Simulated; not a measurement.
# SbBr: from a guess to a relaxed structure

The task: take a trial cell of SbBr to zero force and stress.

Program: an electronic-structure code. Level of theory: DFT PBE, scalar-relativistic, plane waves, PAW. These are calculated values, not measurements.

## Step 1: The system as given

The structure is hexagonal, space group P6/mmm (No. 191). The conventional cell has a = 4.182 Å, b = 4.182 Å, c = 4.859 Å, α = 90.00°, β = 90.00°, γ = 120.00°. Sb (site symmetry 6/mmm) has 2 Br at 2.43 Å in its first shell of neighbours. Br (site symmetry 6/mmm) has 2 Sb at 2.43 Å in its first shell of neighbours.

As a file:

```
CELL_PARAMETERS angstrom
4.18172 0.00000 0.00000
-2.09086 3.62147 0.00000
0.00000 0.00000 4.85896
ATOMIC_POSITIONS crystal
Sb 0.00000 0.00000 0.00000
Br 0.00000 0.00000 0.50000
```

Recipe of the guess: random cell by space group and Wyckoff sites (P6/mmm, No. 191). Lengths come from tabulated atomic sizes and are only a guess.

## Step 2: Probe: one point on a coarse mesh

File input.yaml:

```yaml
crystal:
  lattice:
    - [4.1817161, 0.0, 0.0]
    - [-2.09085805, 3.62147238, 0.0]
    - [0.0, 0.0, 4.85895573]
  atoms:
    - { symbol: Sb, position: [0.0, 0.0, 0.0] }
    - { symbol: Br, position: [0.0, 0.0, 0.5] }
basis:
  ecutwfc: 420
kpoints:
  mp_grid: { grid: [6, 6, 4] }
hamiltonian:
  xc: pbe
scf:
  occupations: { method: gaussian, width: 0.1 }
  lower_state_search: "off"
output:
  forces: true
  stress: true
  eigenvalues: true
```

The run is started by

```sh
$ dft run input.yaml --threads 1 --pin off --max-ram 2560MiB --backend cpu --events-out ev --progress --plain --runs-dir out
```

What it wrote, shortened:

```text
[...]
SCF converged after 7 iterations
Free energy (F): -9266.189146 eV
[...]
E sigma→0 (E₀):  -9266.181970 eV
Entropy (-TS):   -0.014352 eV (-7.176 meV/atom)
Fermi energy:    5.163954 eV
[...]
--- Forces (eV/Å), atoms counted from 1 ---
  atom   1  Sb     0.00000000    -0.00000000     0.00000000
  atom   2  Br     0.00000000     0.00000000     0.00000000
[...]
--- Stress (GPa, compression-positive) ---
       -4.137115       0.000000       0.000000
        0.000000      -4.137115       0.000000
        0.000000       0.000000      41.279934
  P = ⅓ Tr σ = 11.0019 GPa (110.019 kbar)
--- Band table (eV; the first three rows and the last of 21) ---
  k-point 0: bands = ["-24.4481", "-24.2850", "-24.2850", "-24.0951", "-24.0951", "-11.7520", "-3.0630", "-2.5562", "1.3641", "1.3641", "7.4579", "7.4579", "8.1504", "11.5838", "12.0303"]
[...]
```

Run time: 4 s. Hardware: 1 thread of AMD EPYC, shared host; peak memory 0.37 GiB.

The probe gives pressure 11.0 GPa, largest force 0.00 eV/Å, gap on this mesh none (metal). A guess like this is first relaxed loosely on the coarse mesh.

## Step 3: Rough relaxation on the coarse mesh

Edit input.yaml of step 2 so:

```diff
@@ -21 +21,6 @@
   eigenvalues: true
+relax:
+  adjacent_minimum: "off"
+  f_tol: 0.04
+  max_steps: 70
+  cell: { stress_tol: 0.4 }
```

The run is started by

```sh
$ dft run input.yaml --threads 1 --pin off --max-ram 2560MiB --backend cpu --events-out ev --progress --plain --runs-dir out
```

What it wrote:

```text
Warning: RAYON_NUM_THREADS=1 ignored (pool sized by the plan → 1); use --threads N
Engine: dft, x86_64-unknown-linux-gnu
Pseudopotentials: kind: paw
Pseudopotential: Sb, paw, valence charge 15, recommended cutoff 420 eV (normal), Sb.paw
Pseudopotential: Br, paw, valence charge 7, recommended cutoff 420 eV (normal), Br.paw
Functional definition: PBE
  parameter kappa = 0.804
  parameter beta = 0.06672455060314922
  exchange = pbe_x(kappa = kappa, mu = beta*pi^2/3)
  correlation = pbe_c(beta = beta)
Crystal: 2 atoms, lattice volume = 73.584 Å³
Basis set: ecut = 420 eV, 1439 PW (Γ), exchange–correlation on 60×60×72 points (8 copies of the dense FFT grid, shifted against one another)
Bands: 15, of which v1, the nominal top of the filled ones, is band 11 counted from 1 (10 counted from 0)
Symmetry: 24 space group operations
Space group: P6/mmm (ITA 191), of the structure as read, at distance tolerance 4.2e-5 Å
k-points: 21 of 144
Non-local potential: Sb, projectors of the file, l = 0: 2, l = 1: 2, l = 2: 2, l = 3: 2
Non-local potential: Br, projectors of the file, l = 0: 2, l = 1: 2, l = 2: 2
PAW form: soft (Blöchl's): semilocal exchange-correlation on the pseudo side does not see the compensation charge
PAW one-centre angular grid: Sb, 590 points (default); XC on 64 Gauss nodes
PAW one-centre angular grid: Br, 110 points (default); XC on 64 Gauss nodes
Initial density: superposition of atomic densities (neutral atoms: chi_scale 0, normalization atom), corrected by the library's trained network
Initial wavefunctions: pseudopotential atomic-orbital guess
Functional: x = pbe(κ = 0.804, μ = 0.2195149727645171), c = pbe(β = 0.06672455060314922)
SCF iter   1: F=—  HF=-9266.216422 eV  |F-HF|=—  |Δ(HF+E_count)|=         —  Δρ=7.14e-3  dr2=8.74e-2  ethr=1.77e-3  ⟨swp⟩=6.7  Hψ=2005  notcnv=0
preconditioner: auto → LDOS  [metal: Δε(μ)=0.094 eV  Ē_g=8.845 eV  σ=0.100 eV  W_gap=0.48  n_scr=20 (ndim 8)  ℏωp=13.7 eV  f_vac=0.075  D(μ)=2.76/eV (n_scr^D=22)  β→1.0]
SCF iter   2: F=—  HF=-9266.196332 eV  |F-HF|=—  |Δ(HF+E_count)|=   2.01e-2  Δρ=2.99e-3  dr2=2.08e-2  ethr=3.97e-4  ⟨swp⟩=2.1  Hψ=581  notcnv=0  defer=4
SCF iter   3: F=—  HF=-9266.190472 eV  |F-HF|=—  |Δ(HF+E_count)|=   5.86e-3  Δρ=1.86e-3  dr2=3.59e-3  ethr=9.43e-5  ⟨swp⟩=2.4  Hψ=548  notcnv=0  defer=4
SCF iter   4: F=—  HF=-9266.189208 eV  |F-HF|=—  |Δ(HF+E_count)|=   1.26e-3  Δρ=5.17e-4  dr2=2.86e-4  ethr=1.63e-5  ⟨swp⟩=2.0  Hψ=531  notcnv=0  defer=4
SCF iter   5: F=—  HF=-9266.189136 eV  |F-HF|=—  |Δ(HF+E_count)|=   7.21e-5  Δρ=1.12e-4  dr2=8.11e-6  ethr=1.30e-6  ⟨swp⟩=2.0  Hψ=538  notcnv=0  defer=4
SCF iter   6: F=—  HF=-9266.189146 eV  |F-HF|=—  |Δ(HF+E_count)|=   9.62e-6  Δρ=2.27e-5  dr2=3.47e-7  ethr=3.69e-8  ⟨swp⟩=2.6  Hψ=505  notcnv=0  defer=4
SCF iter   7: F=-9266.189146 eV  HF=-9266.189146 eV  |F-HF|=5.10e-9  |Δ(HF+E_count)|=   3.32e-7  Δρ=1.96e-6  dr2=2.93e-9  ethr=4.55e-10  ⟨swp⟩=8.3  Hψ=1753  notcnv=0
SCF 1 converged in 7 iterations: F = -9266.189146 eV  dr2 = 2.93e-9
relax step   1: F+E_penalty+E_count = -9266.18914627 eV  Δ(F+E_penalty+E_count) = +0.000e0 eV  max|allowed force component| = 2.465e-32 eV/Å  Δτ_max = 0.0000 Å  P = +11.002 GPa  Ω = 73.584 Å³  (7 SCF iters, dr2 threshold 1.00e-7 eV, accepted)
Crystal: 2 atoms, lattice volume = 76.176 Å³
Basis set: ecut = 420 eV, 1475 PW (Γ), exchange–correlation on 60×60×72 points (8 copies of the dense FFT grid, shifted against one another)
Initial density: handed on by an earlier stage of this run
Initial wavefunctions: those handed on with the density
iter 1 solved again at ethr=1.69e-4 eV; its pass at ethr=3.10e-3 eV (dr2=3.71e-2 eV) is discarded
SCF iter   1: F=—  HF=-9266.922069 eV  |F-HF|=—  |Δ(HF+E_count)|=         —  Δρ=4.22e-3  dr2=3.75e-2  ethr=1.69e-4  ⟨swp⟩=1.2  Hψ=2466  notcnv=0
preconditioner: auto → LDOS  [metal: Δε(μ)=0.023 eV  Ē_g=8.433 eV  σ=0.100 eV  W_gap=0.13  n_scr=20 (ndim 8)  ℏωp=13.5 eV  f_vac=0.046  D(μ)=2.79/eV (n_scr^D=22)  β→1.0]
SCF iter   2: F=—  HF=-9266.909345 eV  |F-HF|=—  |Δ(HF+E_count)|=   1.27e-2  Δρ=1.88e-3  dr2=6.40e-3  ethr=1.69e-4  ⟨swp⟩=2.1  Hψ=514  notcnv=0
SCF iter   3: F=—  HF=-9266.907946 eV  |F-HF|=—  |Δ(HF+E_count)|=   1.40e-3  Δρ=9.15e-4  dr2=1.71e-3  ethr=2.91e-5  ⟨swp⟩=2.7  Hψ=514  notcnv=0
SCF iter   4: F=—  HF=-9266.907416 eV  |F-HF|=—  |Δ(HF+E_count)|=   5.30e-4  Δρ=3.83e-4  dr2=7.25e-5  ethr=7.78e-6  ⟨swp⟩=2.0  Hψ=537  notcnv=0
SCF iter   5: F=—  HF=-9266.907382 eV  |F-HF|=—  |Δ(HF+E_count)|=   3.46e-5  Δρ=6.97e-5  dr2=3.62e-6  ethr=3.30e-7  ⟨swp⟩=2.0  Hψ=570  notcnv=0
SCF iter   6: F=-9266.907387 eV  HF=-9266.907387 eV  |F-HF|=1.27e-7  |Δ(HF+E_count)|=   5.11e-6  Δρ=1.30e-5  dr2=1.56e-7  ethr=9.09e-10  ⟨swp⟩=6.6  Hψ=2015  notcnv=0
SCF 2 converged in 6 iterations: F = -9266.907387 eV  dr2 = 1.56e-7
relax step   2: F+E_penalty+E_count = -9266.90738705 eV  Δ(F+E_penalty+E_count) = -7.182e-1 eV  max|allowed force component| = 7.704e-33 eV/Å  Δτ_max = 0.0000 Å  P = +4.334 GPa  Ω = 76.176 Å³  energy of the carried Pulay correction = -4.472e-4 eV  (6 SCF iters, dr2 threshold 2.00e-7 eV, accepted)
Crystal: 2 atoms, lattice volume = 72.141 Å³
Basis set: ecut = 420 eV, 1421 PW (Γ), exchange–correlation on 60×60×72 points (8 copies of the dense FFT grid, shifted against one another)
iter 1 solved again at ethr=7.14e-5 eV; its pass at ethr=3.10e-3 eV (dr2=1.57e-2 eV) is discarded
SCF iter   1: F=—  HF=-9267.454009 eV  |F-HF|=—  |Δ(HF+E_count)|=         —  Δρ=3.24e-3  dr2=1.64e-2  ethr=7.14e-5  ⟨swp⟩=1.4  Hψ=2518  notcnv=0
preconditioner: auto → Kerker (q_TF=auto, 2.238 Å⁻¹)  [metal: Δε(μ)=0.102 eV  Ē_g=8.263 eV  σ=0.100 eV  W_gap=0.47  n_scr=20 (ndim 8)  ℏωp=13.8 eV  f_vac=0.008  D(μ)=2.05/eV (n_scr^D=20)]
SCF iter   2: F=—  HF=-9267.451433 eV  |F-HF|=—  |Δ(HF+E_count)|=   2.58e-3  Δρ=2.06e-3  dr2=8.28e-3  ethr=7.14e-5  ⟨swp⟩=1.0  Hψ=315  notcnv=0
SCF iter   3: F=—  HF=-9267.448806 eV  |F-HF|=—  |Δ(HF+E_count)|=   2.63e-3  Δρ=6.02e-4  dr2=6.12e-4  ethr=3.77e-5  ⟨swp⟩=2.2  Hψ=412  notcnv=0
SCF iter   4: F=—  HF=-9267.448779 eV  |F-HF|=—  |Δ(HF+E_count)|=   2.70e-5  Δρ=2.22e-4  dr2=1.07e-4  ethr=2.78e-6  ⟨swp⟩=2.3  Hψ=424  notcnv=0
SCF iter   5: F=—  HF=-9267.448800 eV  |F-HF|=—  |Δ(HF+E_count)|=   2.05e-5  Δρ=8.76e-5  dr2=9.22e-6  ethr=4.85e-7  ⟨swp⟩=2.3  Hψ=421  notcnv=0
SCF iter   6: F=—  HF=-9267.448809 eV  |F-HF|=—  |Δ(HF+E_count)|=   9.55e-6  Δρ=2.18e-5  dr2=4.42e-7  ethr=4.19e-8  ⟨swp⟩=2.0  Hψ=442  notcnv=0
SCF iter   7: F=-9267.448810 eV  HF=-9267.448810 eV  |F-HF|=6.71e-9  |Δ(HF+E_count)|=   2.09e-7  Δρ=3.24e-6  dr2=9.59e-9  ethr=9.09e-10  ⟨swp⟩=7.2  Hψ=1638  notcnv=0
SCF 3 converged in 7 iterations: F = -9267.448810 eV  dr2 = 9.59e-9
relax step   3: F+E_penalty+E_count = -9267.44880952 eV  Δ(F+E_penalty+E_count) = -5.414e-1 eV  max|allowed force component| = 1.315e-31 eV/Å  Δτ_max = 0.0000 Å  P = +0.384 GPa  Ω = 72.141 Å³  energy of the carried Pulay correction = -7.008e-6 eV  (7 SCF iters, dr2 threshold 2.00e-7 eV, accepted)
Crystal: 2 atoms, lattice volume = 66.651 Å³
Basis set: ecut = 420 eV, 1291 PW (Γ), exchange–correlation on 60×60×72 points (8 copies of the dense FFT grid, shifted against one another)
iter 1 solved again at ethr=7.72e-6 eV; its pass at ethr=3.10e-3 eV (dr2=1.70e-3 eV) is discarded
SCF iter   1: F=—  HF=-9267.721791 eV  |F-HF|=—  |Δ(HF+E_count)|=         —  Δρ=1.97e-3  dr2=1.85e-3  ethr=7.72e-6  ⟨swp⟩=2.1  Hψ=2674  notcnv=0
preconditioner: auto → Resta (q_TF=auto, 2.268 Å⁻¹)  ε∞=3.4  [insulator: Δε(μ)=0.248 eV  Ē_g=10.122 eV  σ=0.100 eV  W_gap=0.92  n_scr=20 (ndim 8)  ℏωp=15.8 eV  f_vac=0.000  D(μ)=0.59/eV (n_scr^D=2)  ε∞_Penn≈3.4]
SCF iter   2: F=—  HF=-9267.721804 eV  |F-HF|=—  |Δ(HF+E_count)|=   1.29e-5  Δρ=1.07e-3  dr2=6.16e-4  ethr=7.72e-6  ⟨swp⟩=1.0  Hψ=315  notcnv=0
SCF iter   3: F=—  HF=-9267.721916 eV  |F-HF|=—  |Δ(HF+E_count)|=   1.12e-4  Δρ=1.34e-4  dr2=1.05e-5  ethr=2.80e-6  ⟨swp⟩=2.0  Hψ=441  notcnv=0
SCF iter   4: F=—  HF=-9267.721935 eV  |F-HF|=—  |Δ(HF+E_count)|=   1.89e-5  Δρ=4.40e-5  dr2=1.46e-6  ethr=4.75e-8  ⟨swp⟩=2.1  Hψ=410  notcnv=0
SCF iter   5: F=-9267.721937 eV  HF=-9267.721937 eV  |F-HF|=3.71e-9  |Δ(HF+E_count)|=   1.80e-6  Δρ=9.64e-6  dr2=5.38e-8  ethr=9.09e-10  ⟨swp⟩=5.6  Hψ=1760  notcnv=0
SCF 4 converged in 5 iterations: F = -9267.721937 eV  dr2 = 5.38e-8
relax step   4: F+E_penalty+E_count = -9267.72193687 eV  Δ(F+E_penalty+E_count) = -2.731e-1 eV  max|allowed force component| = 6.574e-32 eV/Å  Δτ_max = 0.0000 Å  P = -0.753 GPa  Ω = 66.651 Å³  energy of the carried Pulay correction = +7.235e-4 eV  (5 SCF iters, dr2 threshold 2.00e-7 eV, accepted)
Crystal: 2 atoms, lattice volume = 60.599 Å³
Basis set: ecut = 420 eV, 1153 PW (Γ), exchange–correlation on 60×60×72 points (8 copies of the dense FFT grid, shifted against one another)
iter 1 solved again at ethr=2.70e-5 eV; its pass at ethr=3.10e-3 eV (dr2=5.94e-3 eV) is discarded
SCF iter   1: F=—  HF=-9267.806896 eV  |F-HF|=—  |Δ(HF+E_count)|=         —  Δρ=2.29e-3  dr2=5.71e-3  ethr=2.70e-5  ⟨swp⟩=2.3  Hψ=2659  notcnv=0
preconditioner: auto → Kerker (q_TF=auto, 2.304 Å⁻¹)  [metal: Δε(μ)=0.084 eV  Ē_g=10.217 eV  σ=0.100 eV  W_gap=0.43  n_scr=10 (ndim 8)  ℏωp=16.5 eV  f_vac=0.000  D(μ)=0.87/eV (n_scr^D=2)]
SCF iter   2: F=—  HF=-9267.806232 eV  |F-HF|=—  |Δ(HF+E_count)|=   6.64e-4  Δρ=1.30e-3  dr2=2.03e-3  ethr=2.59e-5  ⟨swp⟩=1.0  Hψ=315  notcnv=0
SCF iter   3: F=—  HF=-9267.805956 eV  |F-HF|=—  |Δ(HF+E_count)|=   2.75e-4  Δρ=2.73e-4  dr2=1.34e-4  ethr=9.24e-6  ⟨swp⟩=1.9  Hψ=351  notcnv=0
SCF iter   4: F=—  HF=-9267.805962 eV  |F-HF|=—  |Δ(HF+E_count)|=   5.70e-6  Δρ=9.54e-5  dr2=1.37e-5  ethr=6.10e-7  ⟨swp⟩=2.3  Hψ=430  notcnv=0
SCF iter   5: F=—  HF=-9267.805963 eV  |F-HF|=—  |Δ(HF+E_count)|=   8.89e-7  Δρ=3.20e-5  dr2=1.23e-6  ethr=6.21e-8  ⟨swp⟩=2.6  Hψ=538  notcnv=0
SCF iter   6: F=-9267.805963 eV  HF=-9267.805963 eV  |F-HF|=5.44e-8  |Δ(HF+E_count)|=   3.27e-7  Δρ=1.05e-5  dr2=1.11e-7  ethr=9.09e-10  ⟨swp⟩=8.1  Hψ=1749  notcnv=0
SCF 5 converged in 6 iterations: F = -9267.805963 eV  dr2 = 1.11e-7
relax step   5: F+E_penalty+E_count = -9267.80596317 eV  Δ(F+E_penalty+E_count) = -8.403e-2 eV  max|allowed force component| = 4.930e-32 eV/Å  Δτ_max = 0.0000 Å  P = +0.314 GPa  Ω = 60.599 Å³  energy of the carried Pulay correction = +1.640e-3 eV  (6 SCF iters, dr2 threshold 2.00e-7 eV, accepted)
Crystal: 2 atoms, lattice volume = 61.494 Å³
iter 1 solved again at ethr=1.54e-6 eV; its pass at ethr=3.10e-3 eV (dr2=3.38e-4 eV) is discarded
SCF iter   1: F=—  HF=-9267.807114 eV  |F-HF|=—  |Δ(HF+E_count)|=         —  Δρ=3.81e-4  dr2=3.16e-4  ethr=1.54e-6  ⟨swp⟩=2.7  Hψ=2513  notcnv=0
preconditioner: auto → Kerker (q_TF=auto, 2.299 Å⁻¹)  [metal: Δε(μ)=0.099 eV  Ē_g=10.217 eV  σ=0.100 eV  W_gap=0.50  n_scr=10 (ndim 8)  ℏωp=16.4 eV  f_vac=0.000  D(μ)=0.84/eV (n_scr^D=2)]
SCF iter   2: F=—  HF=-9267.807068 eV  |F-HF|=—  |Δ(HF+E_count)|=   4.69e-5  Δρ=2.27e-4  dr2=1.32e-4  ethr=1.44e-6  ⟨swp⟩=1.0  Hψ=315  notcnv=0
SCF iter   3: F=—  HF=-9267.807050 eV  |F-HF|=—  |Δ(HF+E_count)|=   1.73e-5  Δρ=7.12e-5  dr2=1.18e-5  ethr=5.99e-7  ⟨swp⟩=1.5  Hψ=331  notcnv=0
SCF iter   4: F=—  HF=-9267.807048 eV  |F-HF|=—  |Δ(HF+E_count)|=   2.27e-6  Δρ=2.78e-5  dr2=8.75e-7  ethr=5.39e-8  ⟨swp⟩=2.2  Hψ=423  notcnv=0
SCF iter   5: F=-9267.807048 eV  HF=-9267.807048 eV  |F-HF|=3.81e-8  |Δ(HF+E_count)|=   1.41e-7  Δρ=9.60e-6  dr2=8.84e-8  ethr=9.09e-10  ⟨swp⟩=7.2  Hψ=1605  notcnv=0
SCF 6 converged in 5 iterations: F = -9267.807048 eV  dr2 = 8.84e-8
relax step   6: F+E_penalty+E_count = -9267.80704814 eV  Δ(F+E_penalty+E_count) = -1.085e-3 eV  max|allowed force component| = 2.712e-31 eV/Å  Δτ_max = 0.0000 Å  P = -0.112 GPa  Ω = 61.494 Å³  energy of the carried Pulay correction = +1.492e-3 eV  (5 SCF iters, dr2 threshold 2.00e-7 eV, accepted)
Basis set: ecut = 420 eV, 1153 PW (Γ), exchange–correlation on 48×48×80 points (8 copies of the dense FFT grid, shifted against one another)
Initial wavefunctions: pseudopotential atomic-orbital guess (no wavefunctions were taken with the density)
iter 1 solved again at ethr=8.33e-7 eV; its pass at ethr=3.10e-3 eV (dr2=1.83e-4 eV) is discarded
SCF iter   1: F=—  HF=-9267.807246 eV  |F-HF|=—  |Δ(HF+E_count)|=         —  Δρ=1.44e-4  dr2=1.54e-6  ethr=8.33e-7  ⟨swp⟩=3.8  Hψ=2741  notcnv=0
preconditioner: auto → none  [insulator: Δε(μ)=0.100 eV  Ē_g=10.210 eV  σ=0.100 eV  W_gap=0.50  n_scr=10 (ndim 8)  ℏωp=16.4 eV  f_vac=0.000  D(μ)=0.83/eV (n_scr^D=2)  ε∞_Penn≈3.6]
SCF iter   2: F=—  HF=-9267.807249 eV  |F-HF|=—  |Δ(HF+E_count)|=   2.54e-6  Δρ=7.27e-5  dr2=3.80e-7  ethr=7.02e-9  ⟨swp⟩=2.3  Hψ=545  notcnv=0
SCF iter   3: F=—  HF=-9267.807251 eV  |F-HF|=—  |Δ(HF+E_count)|=   2.34e-6  Δρ=4.19e-6  dr2=4.01e-9  ethr=1.73e-9  ⟨swp⟩=2.0  Hψ=547  notcnv=0
iter 4 did not close the SCF: its close was put off for the readings that it lacked (scf_convergence_deferred on its scf_iter line)
SCF iter   4: F=-9267.807251 eV  HF=-9267.807251 eV  |F-HF|=4.09e-10  |Δ(HF+E_count)|=   3.14e-9  Δρ=8.59e-7  dr2=4.42e-10  ethr=1.82e-11  ⟨swp⟩=2.0  Hψ=535  notcnv=0
iter 5 did not close the SCF: its close was put off for the readings that it lacked (scf_convergence_deferred on its scf_iter line)
SCF iter   5: F=-9267.807251 eV  HF=-9267.807251 eV  |F-HF|=3.64e-12  |Δ(HF+E_count)|=  1.53e-10  Δρ=1.70e-7  dr2=7.94e-12  ethr=2.01e-12  ⟨swp⟩=2.0  Hψ=532  notcnv=0
SCF iter   6: F=-9267.807251 eV  HF=-9267.807251 eV  |F-HF|=1.82e-12  |Δ(HF+E_count)|=  7.28e-12  Δρ=2.40e-8  dr2=1.58e-13  ethr=1.00e-12  ⟨swp⟩=3.5  Hψ=1198  notcnv=0
SCF 7 converged in 6 iterations: F = -9267.807251 eV  dr2 = 1.58e-13
relax step   7: F+E_penalty+E_count = -9267.80725129 eV  Δ(F+E_penalty+E_count) = -2.031e-4 eV  max|allowed force component| = 9.861e-32 eV/Å  Δτ_max = 0.0000 Å  P = -0.082 GPa  Ω = 61.494 Å³  stress off target by 9.39e-2 GPa  SCF on the basis re-selected at this cell (its energy is not comparable with the rows above)  (6 SCF iters)
basis re-selected at this cell: Δ(F+E_penalty+E_count) = -2.031e-4 eV, ΔP = +0.029 GPa vs the last step (what re-selecting the basis moved, of the pressure what is left beyond the Pulay correction that the steps carried, after the strain that the cell walked since its last selection, with what the two solves' SCF thresholds leave and, on support functions, any second-order correction that the steps lacked; it is no measure of the basis error at this ecutwfc). The dense FFT grid was sized anew with the basis: this SCF ran on 24×24×40 points, the steps before it on 30×30×36, so part of this shift can come from that change (see relax.cell in the input reference). This SCF's stress stands 9.39e-2 GPa from its target on what of the cell is left free (relax.cell.stress_tol is 4.00e-1 GPa) and its largest allowed force component is 9.86e-32 eV/Å (relax.f_tol is 4.00e-2 eV/Å): within both
SCF converged after 6 iterations
Free energy (F): -9267.807251 eV
Harris-Foulkes:  -9267.807251 eV  (|F-HF|=1.82e-12)
Internal energy: -9267.803078 eV  (E = F + TS)
E sigma→0 (E₀):  -9267.805165 eV
Entropy (-TS):   -0.004173 eV (-2.087 meV/atom)
Fermi energy:    6.474169 eV
--- Per-component energies (eV) ---
  E_band       = -219.803548
  E_kinetic    = 337.840078
  E_local      = -2007.680726  (includes V_loc(G=0)·N_el)
  E_nonlocal   = 431.245386
  E_hartree    = 859.884210
  E_xc         = -401.517896
  E_vxc        = -197.876149  (∫ρ·V_xc dr)
  E_paw        = -6820.415060  (= ΣΔE_a)
  E_vpaw       = -503.100550  (= ΣTr[D̂ρ^β])
  E_aug_tail   = -0.000002  (compensation charges beyond the density's cutoff)
  E_ewald      = -1667.159068
  E_smearing   = -0.004173  (= −TS)
  E_closure    = -0.000000  (closes the sum)
  Σ components = -9267.807251   (vs F -9267.807251, Δ=0.00e0)
--- Forces (eV/Å), atoms counted from 1 ---
  atom   1  Sb     0.00000000     0.00000000     0.00000000
  atom   2  Br    -0.00000000    -0.00000000     0.00000000
  max |Σ_I F_I| component: 1.97e-31 eV/Å
--- Stress (GPa, compression-positive) ---
       -0.093913       0.000000       0.000000
       -0.000000      -0.093913      -0.000000
        0.000000      -0.000000      -0.059521
  P = ⅓ Tr σ = -0.0824 GPa (-0.824 kbar)
--- Band table (eV; the first three rows and the last of 21) ---
  k-point 0: bands = ["-22.9927", "-22.9346", "-22.9346", "-22.8693", "-22.8693", "-8.8233", "-3.3677", "0.5406", "5.5830", "5.5830", "10.2180", "10.3784", "10.3784", "12.4019", "15.5850"]
  k-point 1: bands = ["-22.9922", "-22.9346", "-22.9346", "-22.8693", "-22.8693", "-8.7648", "-3.9225", "1.8605", "5.6503", "5.6503", "8.1638", "10.1107", "10.1107", "12.6065", "15.7172"]
  k-point 2: bands = ["-22.9916", "-22.9347", "-22.9347", "-22.8693", "-22.8693", "-8.7017", "-4.3485", "4.0354", "5.5369", "5.7223", "5.7223", "9.8584", "9.8584", "12.8820", "14.8131"]
  k-point 20: bands = ["-22.9703", "-22.9444", "-22.9444", "-22.8500", "-22.8500", "-8.0463", "-2.1580", "3.3225", "3.3225", "4.1608", "4.1608", "5.1441", "7.4614", "14.3375", "14.3375"]
--- Relaxed structure (6 steps of the walk, 6 accepted, 1 SCFs on fresh bases) ---
  F+E_penalty+E_count = -9267.80725129 eV   max|allowed force component| = 9.861e-32 eV/Å   (the final SCF, on the basis selected at the relaxed cell)
  cell:  # Å, volume = 61.4942 Å³
    - [3.570451058294408, 0.0, 0.0]
    - [-1.785225529147204, 3.092101319451991, 0.0]
    - [0.0, 0.0, 5.570024203783142]
  atoms:
    - { symbol: Sb, position: [2.7836700595753715e-49, 7.714900882180124e-49, 0.0] }
    - { symbol: Br, position: [-2.7836700595753715e-49, -7.714900882180124e-49, 0.5000000000000001] }
```

It took 34 s on 1 thread of AMD EPYC, shared host; peak memory 0.39 GiB.

Step by step:

```
step  E - E(step 1) (eV/cell)  largest force component (eV/Å)  pressure (GPa)  volume (Å³)
   1                   0.0000                          0.0000           11.00        73.58
   2                  -0.7182                          0.0000            4.33        76.18
   3                  -1.2597                          0.0000            0.38        72.14
   4                  -1.5328                          0.0000           -0.75        66.65
   5                  -1.6168                          0.0000            0.31        60.60
   6                  -1.6179                          0.0000           -0.11        61.49
   7                  -1.6181                          0.0000           -0.08        61.49
```

Step 1 is the start. Step 7 repeats the geometry before it on a plane-wave basis chosen anew for that cell, so its energy need not be comparable with the rows above.

|  | before | after | change |
| --- | --- | --- | --- |
| a (Å) | 4.182 | 3.570 | -14.6 % |
| b (Å) | 4.182 | 3.570 | -14.6 % |
| c (Å) | 4.859 | 5.570 | +14.6 % |
| volume (Å³/atom) | 36.79 | 30.75 | -16.4 % |
| shortest distance (Å) | 2.429 | 2.785 | +14.6 % |
| space group (0.01 Å) | P6/mmm | P6/mmm | same |

The run keeps the 24 symmetry operations of the start, so it could not have lowered the symmetry.

(Continued in part 2 of 2.)
